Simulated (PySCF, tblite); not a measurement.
# C₈H₇BF₂: geometry, infrared bands and NMR shifts

Wanted: the infrared bands and NMR shifts of C₈H₇BF₂ (`C=Cc1cccc(B(F)F)c1`), by calculation.

Programs: tblite 0.8.0 and PySCF 2.14.0, with density-fitted response routines of our own. Each step states its level of theory. These are calculated values for one molecule in the gas phase, unless marked as measured. Atoms are numbered from 0 throughout.

**1. Starting geometry**

18 atoms, charge 0, multiplicity 1; geometry from: force field or distance geometry start.

Bonds of the start (Å): C0–C1 1.31, C1–C2 1.47, C2–C3 1.39, C3–C4 1.38, C4–C5 1.38, C5–C6 1.39, C6–B7 1.58, B7–F8 1.45, B7–F9 1.45, C6–C10 1.39, C10–C2 1.39, C0–H11 1.08, C0–H12 1.09, C1–H13 1.08, C3–H14 1.09, C4–H15 1.09, C5–H16 1.08, C10–H17 1.08.

**2. Optimising the geometry with GFN2-xTB**

What the job is given:

```
{"job": {"kind": "relax", "xc": "GFN2-xTB", "basis": "xTB"}, "charge": 0, "multiplicity": 1}
C     -3.224500    -0.036600    -0.516800
C     -2.107900    -0.717500    -0.552400
C     -0.782600    -0.109200    -0.356400
C     -0.621100     1.256000    -0.151900
C      0.626500     1.813500     0.035200
C      1.724800     0.986200    -0.024600
C      1.609300    -0.378000    -0.240700
B      2.883800    -1.310200    -0.287000
F      4.140200    -0.948700     0.338200
F      2.760000    -2.537400    -1.049000
C      0.343600    -0.916800    -0.405800
H     -3.288500     1.030200    -0.356400
H     -4.173500    -0.556000    -0.649000
H     -2.175800    -1.783900    -0.711000
H     -1.469800     1.930200    -0.097600
H      0.738300     2.884000     0.209100
H      2.722600     1.386600     0.109100
H      0.285800    -1.986100    -0.569200
```

Launch:

```console
$ OMP_NUM_THREADS=1 python probes_run.py task.json out
```

One launch serves the whole session: the jobs run in the order shown.

The program printed:

```text
step      E/eV     max force
  0    -855.18305    3.626
  1    -855.55982    2.491
  2    -855.67864    3.382
  3    -855.80374    0.671
  4    -855.83360    0.472
  5    -855.86028    0.231
  6    -855.86414    0.172
  7    -855.86947    0.151
  8    -855.87131    0.155
  9    -855.87456    0.115
 10    -855.87637    0.093
 11    -855.87785    0.089
 12    -855.87912    0.085
 13    -855.88077    0.137
 14    -855.88278    0.164
 15    -855.88516    0.152
 16    -855.88768    0.126
 17    -855.89012    0.125
 18    -855.89224    0.111
 19    -855.89378    0.095
 20    -855.89479    0.074
 21    -855.89565    0.084
 22    -855.89661    0.105
 23    -855.89763    0.106
 24    -855.89845    0.077
 25    -855.89898    0.056
 26    -855.89947    0.075
 27    -855.90020    0.102
 28    -855.90136    0.112
 29    -855.90277    0.100
 30    -855.90398    0.089
 31    -855.90495    0.093
 32    -855.90593    0.091
 33    -855.90675    0.106
 34    -855.90780    0.079
 35    -855.90855    0.051
 36    -855.90918    0.061
 37    -855.90947    0.050
 38    -855.90986    0.035
 39    -855.91002    0.035
 40    -855.91018    0.034
 41    -855.91034    0.029
 42    -855.91048    0.025
 43    -855.91060    0.029
 44    -855.91072    0.034
 45    -855.91088    0.033
 46    -855.91101    0.024
 47    -855.91108    0.020
 48    -855.91112    0.018
 49    -855.91116    0.017
 50    -855.91123    0.023
 51    -855.91131    0.024
 52    -855.91137    0.019
 53    -855.91143    0.015
 54    -855.91148    0.021
 55    -855.91153    0.022
 56    -855.91158    0.022
 57    -855.91163    0.017
 58    -855.91168    0.019
 59    -855.91172    0.017
 60    -855.91174    0.011
 61    -855.91175    0.009
```

Step by step: (not every step is listed)

| step | energy from step 0 (eV) | largest force (eV/Å) |
| --- | --- | --- |
| 0 | 0.0000 | 3.6265 |
| 1 | -0.3768 | 2.4910 |
| 2 | -0.4956 | 3.3822 |
| 3 | -0.6207 | 0.6715 |
| 4 | -0.6506 | 0.4724 |
| 5 | -0.6772 | 0.2308 |
| 6 | -0.6811 | 0.1719 |
| 7 | -0.6864 | 0.1513 |
| 8 | -0.6883 | 0.1552 |
| 12 | -0.6961 | 0.0851 |
| 16 | -0.7046 | 0.1261 |
| 20 | -0.7117 | 0.0744 |
| 24 | -0.7154 | 0.0767 |
| 28 | -0.7183 | 0.1121 |
| 32 | -0.7229 | 0.0911 |
| 36 | -0.7261 | 0.0613 |
| 40 | -0.7271 | 0.0340 |
| 44 | -0.7277 | 0.0342 |
| 48 | -0.7281 | 0.0177 |
| 52 | -0.7283 | 0.0189 |
| 56 | -0.7285 | 0.0221 |
| 57 | -0.7286 | 0.0171 |
| 58 | -0.7286 | 0.0189 |
| 59 | -0.7287 | 0.0175 |
| 60 | -0.7287 | 0.0110 |
| 61 | -0.7287 | 0.0095 |

Close pairs (by a distance rule), those that changed most:

| bond | before (Å) | after (Å) | change (Å) |
| --- | --- | --- | --- |
| B7–F9 | 1.450 | 1.322 | -0.128 |
| B7–F8 | 1.449 | 1.322 | -0.128 |
| C6–B7 | 1.580 | 1.552 | -0.028 |
| C0–C1 | 1.308 | 1.327 | +0.019 |
| C5–C6 | 1.386 | 1.400 | +0.014 |
| C0–H12 | 1.090 | 1.076 | -0.014 |
| C1–C2 | 1.471 | 1.459 | -0.012 |
| C6–C10 | 1.385 | 1.397 | +0.011 |

The final coordinates are the input of the step that follows.

**3. Infrared spectrum with GFN2-xTB**

What the job is given:

```
{"job": {"kind": "ir", "xc": "GFN2-xTB", "basis": "xTB"}, "charge": 0, "multiplicity": 1}
C     -3.277516    -0.064218    -0.539959
C     -2.104337    -0.684430    -0.572505
C     -0.791610    -0.080660    -0.369366
C     -0.610463     1.280153    -0.112402
C      0.656354     1.802254     0.072814
C      1.768298     0.982770     0.013149
C      1.627103    -0.386415    -0.242139
B      2.865100    -1.319409    -0.313987
F      4.103777    -0.893025    -0.139426
F      2.777925    -2.616040    -0.555768
C      0.339046    -0.892525    -0.432096
H     -3.377643     0.991217    -0.353224
H     -4.196442    -0.601210    -0.700633
H     -2.080012    -1.749876    -0.764995
H     -1.465359     1.936416    -0.058624
H      0.776876     2.858160     0.265893
H      2.756798     1.391237     0.161168
H      0.223348    -1.948080    -0.634316
```

The program printed:

```text
mode    cm-1     km/mol
  1       5.0      0.04
  2      52.5      0.02
  3     102.3      0.70
  4     114.4      0.92
  5     185.6      0.41
  6     236.4      0.45
  7     294.3      4.89
  8     367.2      5.37
  9     371.1      1.70
 10     405.1     14.16
 11     464.9      1.51
 12     520.4     24.03
 13     547.7      0.48
 14     554.7     60.23
 15     653.6     37.07
 16     684.0      0.15
 17     689.0      0.46
 18     795.7      6.42
 19     859.2      4.68
 20     890.0      0.76
 21     892.3     10.58
 22     904.2      3.49
 23     930.4      0.05
 24     982.9      2.30
 25    1012.3     17.52
 26    1027.4      3.03
 27    1108.9     41.24
 28    1139.5      4.47
 29    1191.9     18.14
 30    1212.2     66.50
 31    1256.6    323.67
 32    1270.9     18.73
 33    1299.8    401.73
 34    1308.7    138.92
 35    1329.3      6.34
 36    1401.8     23.99
 37    1422.1     17.75
 38    1465.4     29.04
 39    1565.8      8.09
 40    1582.4     27.32
 41    1676.0      0.37
 42    3052.5     23.20
 43    3077.5     15.93
 44    3079.0     15.47
 45    3091.9     24.27
 46    3098.3     24.62
 47    3112.1     19.53
 48    3133.4     41.52
```

Which atoms move in the most intense modes:

| cm⁻¹ | km/mol | atoms |
| --- | --- | --- |
| 555 | 60.2 | B7 46 % |
| 654 | 37.1 | C6 37 %, B7 10 % |
| 1109 | 41.2 | C6 18 %, H17 17 %, H15 15 %, C5 12 % |
| 1212 | 66.5 | C2 23 %, H17 22 %, H15 14 %, H13 12 % |
| 1257 | 323.7 | B7 72 %, F8 13 %, F9 13 % |
| 1300 | 401.7 | B7 31 %, H13 18 %, C6 14 % |
| 1309 | 138.9 | H13 19 %, B7 13 %, C5 10 % |
| 3133 | 41.5 | H12 49 %, H11 39 % |

**4. Nuclear shieldings: PBE0/pcSseg-1**

Settings changed since step 3:

```diff
@@ -1,2 +1,2 @@
-{"job": {"kind": "ir", "xc": "GFN2-xTB", "basis": "xTB"}, "charge": 0, "multiplicity": 1}
+{"job": {"kind": "nmr", "xc": "PBE0", "basis": "pcSseg-1"}, "charge": 0, "multiplicity": 1}
 C     -3.277516    -0.064218    -0.539959
```

With the program's defaults for keys left out, this is: GIAO PBE0/pcSseg-1 NMR shielding, non-relativistic, gas phase.

The program printed:

```text
coarse grid: 16288 points
cycle   1  E = -532.9115546560  dE =  1.800e+00  |g| = 6.700e-01  |ddm| = 4.321e+00
cycle   2  E = -532.8748426077  dE =  3.671e-02  |g| = 8.773e-01  |ddm| = 1.150e+00
cycle   3  E = -532.9947446766  dE = -1.199e-01  |g| = 7.735e-02  |ddm| = 5.438e-01
cycle   4  E = -532.9958161517  dE = -1.071e-03  |g| = 3.875e-02  |ddm| = 1.098e-01
cycle   5  E = -532.9961524530  dE = -3.363e-04  |g| = 1.482e-02  |ddm| = 4.882e-02
cycle   6  E = -532.9962099386  dE = -5.749e-05  |g| = 2.908e-03  |ddm| = 1.716e-02
cycle   7  E = -532.9962121706  dE = -2.232e-06  |g| = 5.286e-04  |ddm| = 3.701e-03
final grid: 161688 points
cycle   8  E = -533.0696388400  dE = -7.458e-05  |g| = 7.666e-03  |ddm| = 5.751e-02
cycle   9  E = -533.0696386608  dE =  1.792e-07  |g| = 7.757e-03  |ddm| = 1.741e-02
cycle  10  E = -533.0696540510  dE = -1.539e-05  |g| = 8.405e-04  |ddm| = 8.997e-03
cycle  11  E = -533.0696541935  dE = -1.425e-07  |g| = 4.148e-04  |ddm| = 1.236e-03
cycle  12  E = -533.0696542387  dE = -4.523e-08  |g| = 9.074e-05  |ddm| = 4.490e-04
cycle  13  E = -533.0696542404  dE = -1.752e-09  |g| = 3.473e-05  |ddm| = 1.084e-04
cycle  14  E = -533.0696542408  dE = -3.251e-10  |g| = 8.487e-06  |ddm| = 4.328e-05
converged SCF energy = -533.0696542408

GIAO shielding tensors (ppm)
atom      isotropic    diamagn.    paramagn.     s11        s22        s33       span
  0 C       67.169     254.969    -187.799    -44.803     73.304    173.007    217.810
  1 C       42.752     249.609    -206.857    -70.785     57.060    141.980    212.765
  2 C       45.605     259.389    -213.784    -50.115      9.552    177.379    227.494
  3 C       53.032     252.591    -199.559    -54.250     30.817    182.529    236.779
  4 C       53.472     254.578    -201.106    -57.241     39.618    178.039    235.280
  5 C       43.539     253.521    -209.981    -71.448     24.452    177.613    249.061
  6 C       56.784     256.367    -199.583    -39.588     21.541    188.400    227.988
  7 B       75.825     196.837    -121.012     64.582     77.334     85.560     20.978
  8 F      263.591     466.020    -202.429     99.770    307.174    383.828    284.057
  9 F      263.945     468.308    -204.364    100.376    307.731    383.726    283.350
 10 C       41.494     253.215    -211.721    -63.222     25.817    161.888    225.111
 11 H       25.353      32.683      -7.330     23.006     23.499     29.552      6.546
 12 H       25.993      27.212      -1.219     24.003     24.515     29.462      5.459
 13 H       24.813      31.405      -6.592     21.982     23.288     29.169      7.187
 14 H       23.348      34.097     -10.749     19.065     22.856     28.123      9.058
 15 H       23.957      30.642      -6.685     20.341     24.465     27.066      6.725
 16 H       23.586      31.179      -7.593     19.782     22.798     28.179      8.397
 17 H       23.743      34.381     -10.638     19.649     22.122     29.457      9.808
```

Wall time 2 min (1 thread of Intel Xeon at 2.50GHz, shared host); peak memory 0.9 GiB.

Shifts follow as δ = σ(reference) − σ, with reference shieldings (ppm) from runs at the same level and on the same kind of geometry: ¹H TMS 31.72, ¹³C TMS 186.9, ¹⁹F CFCl3 170.9, ¹¹B BF3·OEt2 100.1. The references are single molecules in the gas phase, so shifts against H2O, NH3, PH3, H3PO4 or CFCl3 are not on the usual liquid scales and can be off by tens of ppm. Atoms listed in one row are averaged.

| atoms | environment | σ (ppm) | δ (ppm) | δ scaled to CDCl3 |
| --- | --- | --- | --- | --- |
| C10 | aromatic CH | 41.5 | 145.4 | 140.0 |
| C1 | alkene CH | 42.8 | 144.2 | 138.8 |
| C5 | aromatic CH | 43.5 | 143.4 | 138.0 |
| C2 | substituted aromatic carbon | 45.6 | 141.3 | 136.0 |
| C3 | aromatic CH | 53.0 | 133.9 | 128.8 |
| C4 | aromatic CH | 53.5 | 133.5 | 128.3 |
| C6 | substituted aromatic carbon | 56.8 | 130.1 | 125.1 |
| C0 | terminal =CH2 carbon | 67.2 | 119.8 | 115.0 |
| H14 | hydrogen on an aromatic CH | 23.35 | 8.37 | 8.00 |
| H16 | hydrogen on an aromatic CH | 23.59 | 8.13 | 7.77 |
| H17 | hydrogen on an aromatic CH | 23.74 | 7.97 | 7.62 |
| H15 | hydrogen on an aromatic CH | 23.96 | 7.76 | 7.42 |
| H13 | hydrogen on an alkene CH | 24.81 | 6.90 | 6.61 |
| H11 | hydrogen on a terminal =CH2 carbon | 25.35 | 6.36 | 6.11 |
| H12 | hydrogen on a terminal =CH2 carbon | 25.99 | 5.72 | 5.50 |
| B7 | boron bonded to C, 2 F | 75.8 | 24.2 | – |
| F8, F9 | fluorine bonded to B | 263.8 | -92.8 | – |

The scaled column applies a straight-line fit of computed shieldings to shifts measured in CDCl3, and one for carbons that bear F (root-mean-square error 0.16 ppm for H, 1.9 ppm for C).

The run also stored atomic charges by several schemes (e):

| atoms | Mulliken | IAO | Hirshfeld | ESP fit |
| --- | --- | --- | --- | --- |
| C0 | -0.11 | -0.31 | -0.09 | -0.39 |
| C1 | -0.13 | -0.14 | -0.04 | -0.25 |
| C2 | -0.21 | 0.00 | 0.00 | 0.30 |
| C3 | -0.01 | -0.13 | -0.03 | -0.21 |
| C4 | -0.04 | -0.15 | -0.04 | -0.14 |
| C5 | -0.06 | -0.12 | -0.04 | -0.15 |
| C6 | -0.29 | -0.20 | -0.09 | -0.15 |
| B7 | 0.77 | 0.71 | 0.30 | 0.72 |
| F8, F9 | -0.29 | -0.32 | -0.14 | -0.30 |
| C10 | -0.02 | -0.12 | -0.04 | -0.28 |

Mayer bond orders: C0–C1 1.95, C1–C2 1.09, C2–C3 1.37, C3–C4 1.46, C4–C5 1.43, C5–C6 1.40, C6–B7 0.95, B7–F8 1.12, B7–F9 1.12, C6–C10 1.40, C10–C2 1.37.

Ring of atoms C2, C3, C4, C5, C6, C10: NICS(0) -7.2, NICS(1) -10.7, NICS(1)zz -26.1 ppm (means of both faces).

**5. Summary of results**

| quantity | value |
| --- | --- |
| strongest single infrared mode (GFN2-xTB) | 1300 cm⁻¹, 402 km/mol |
| zero-point energy (GFN2-xTB) | 80.7 kcal/mol |
| ¹³C shifts against TMS (PBE0/pcSseg-1) | 145.4, 144.2, 143.4, 141.3, 133.9, 133.5, 130.1, 119.8 ppm |
| ¹H shifts against TMS (PBE0/pcSseg-1) | 8.37, 8.13, 7.97, 7.76, 6.90, 6.36, 5.72 ppm |
| ¹¹B shifts against BF3·OEt2 (PBE0/pcSseg-1) | 24.2 ppm |
| ¹⁹F shifts against CFCl3 (PBE0/pcSseg-1, means over atoms taken as alike) | -92.8 ppm |

What this shows: The optimisation took 61 steps and gained 0.729 eV; among the close pairs (by a distance rule), B7–F9 changed most, from 1.450 to 1.322 Å. No mode is imaginary among the 48: a minimum at this level. The strongest single mode, at 1300 cm⁻¹, has its largest shares on B7, H13 and C6 (the list is cut at 3 atoms). GFN2-xTB is a fitted tight-binding method: band positions and strengths are rough. Its intensities can rank the bands wrongly. At PBE0/pcSseg-1: The largest span, 284 ppm, is at F8, F9, where the paramagnetic term is -203 ppm. NICS(1)zz of -26 ppm above the planar ring from C2 marks a diatropic (aromatic) ring current.
